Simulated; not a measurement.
# C2H6BClO: the cost of one run

Computed with an electronic-structure code, Gaussian basis. Level: PBE0-D4, def2-SVP first, then def2-TZVP.

114 further runs of the same task are left out: 114 set aside as unsound or not needed.

## 1. Where the work starts

The guess: 11 atoms, charge 0, spin multiplicity 1.

Atoms are counted from 1 here; the program's logs count them from 0.

Bond lengths: B1–C2 1.793 Å, B1–O3 1.414 Å, B1–C4 1.610 Å, B1–H5 1.220 Å, B1–Cl6 1.824 Å, C2–H7 1.086 Å, C2–H8 1.084 Å, C2–H9 1.085 Å, O3–C4 1.386 Å, C4–H10 1.087 Å, C4–H11 1.084 Å. Angles: C2–B1–O3 111.4°, C2–B1–C4 123.1°, C2–B1–H5 56.1°, C2–B1–Cl6 111.2°, O3–B1–C4 54.1°, O3–B1–H5 118.4°, O3–B1–Cl6 123.5°, C4–B1–H5 82.1°, C4–B1–Cl6 121.8°, H5–B1–Cl6 115.7°, B1–C2–H7 118.7°, B1–C2–H8 112.2°, B1–C2–H9 97.6°, H7–C2–H8 111.0°, H7–C2–H9 107.3°, H8–C2–H9 108.6°, B1–O3–C4 70.2°, B1–C4–O3 55.7° and more.

As a file:

| atom | x (Å) | y (Å) | z (Å) |
| --- | --- | --- | --- |
| B1 | 0.1755 | -0.5511 | -0.0217 |
| C2 | 0.6446 | 0.9544 | -0.8744 |
| O3 | -1.1485 | -0.9316 | -0.3390 |
| C4 | -1.0576 | -0.6299 | 1.0111 |
| H5 | 0.3541 | 0.5196 | 0.5352 |
| Cl6 | 1.5688 | -1.7257 | 0.0548 |
| H7 | 1.5270 | 1.4911 | -0.5392 |
| H8 | -0.1942 | 1.6284 | -1.0062 |
| H9 | 0.8832 | 0.5075 | -1.8342 |
| H10 | -1.6629 | 0.2153 | 1.3276 |
| H11 | -1.0900 | -1.4780 | 1.6862 |

Distances that are to change: C2–H5 1.50 Å, B1–C4 1.61 Å, B1–C2 1.79 Å, C4–H5 1.88 Å.

## 2. Constrained relaxation of the guess

Input file hold/in.yaml:

```yaml
crystal:
  periodic: [false, false, false]
  atoms:
    - {symbol: B, position_ang: [0.175500, -0.551100, -0.021700]}
    - {symbol: C, position_ang: [0.644600, 0.954400, -0.874400]}
    - {symbol: O, position_ang: [-1.148500, -0.931600, -0.339000]}
    - {symbol: C, position_ang: [-1.057600, -0.629900, 1.011100]}
    - {symbol: H, position_ang: [0.354100, 0.519600, 0.535200]}
    - {symbol: Cl, position_ang: [1.568800, -1.725700, 0.054800]}
    - {symbol: H, position_ang: [1.527000, 1.491100, -0.539200]}
    - {symbol: H, position_ang: [-0.194200, 1.628400, -1.006200]}
    - {symbol: H, position_ang: [0.883200, 0.507500, -1.834200]}
    - {symbol: H, position_ang: [-1.662900, 0.215300, 1.327600]}
    - {symbol: H, position_ang: [-1.090000, -1.478000, 1.686200]}
basis:
  gaussian: {orbitals: def2-SVP}
hamiltonian: {xc: pbe0, dispersion: d4}
relax: {f_tol: 0.04, max_steps: 150, escape_saddle: false, constraints: [{distance: [1, 4]}, {distance: [0, 3]}, {distance: [0, 1]}, {distance: [3, 4]}]}
```

Command:

```sh
dft run in.yaml --threads 4 --pin off --events-out ev --progress --plain --max-ram 9574MiB
```

**Question.** How long does this run take on 4 threads of Arm Neoverse N1, shared host?

About 15 s.
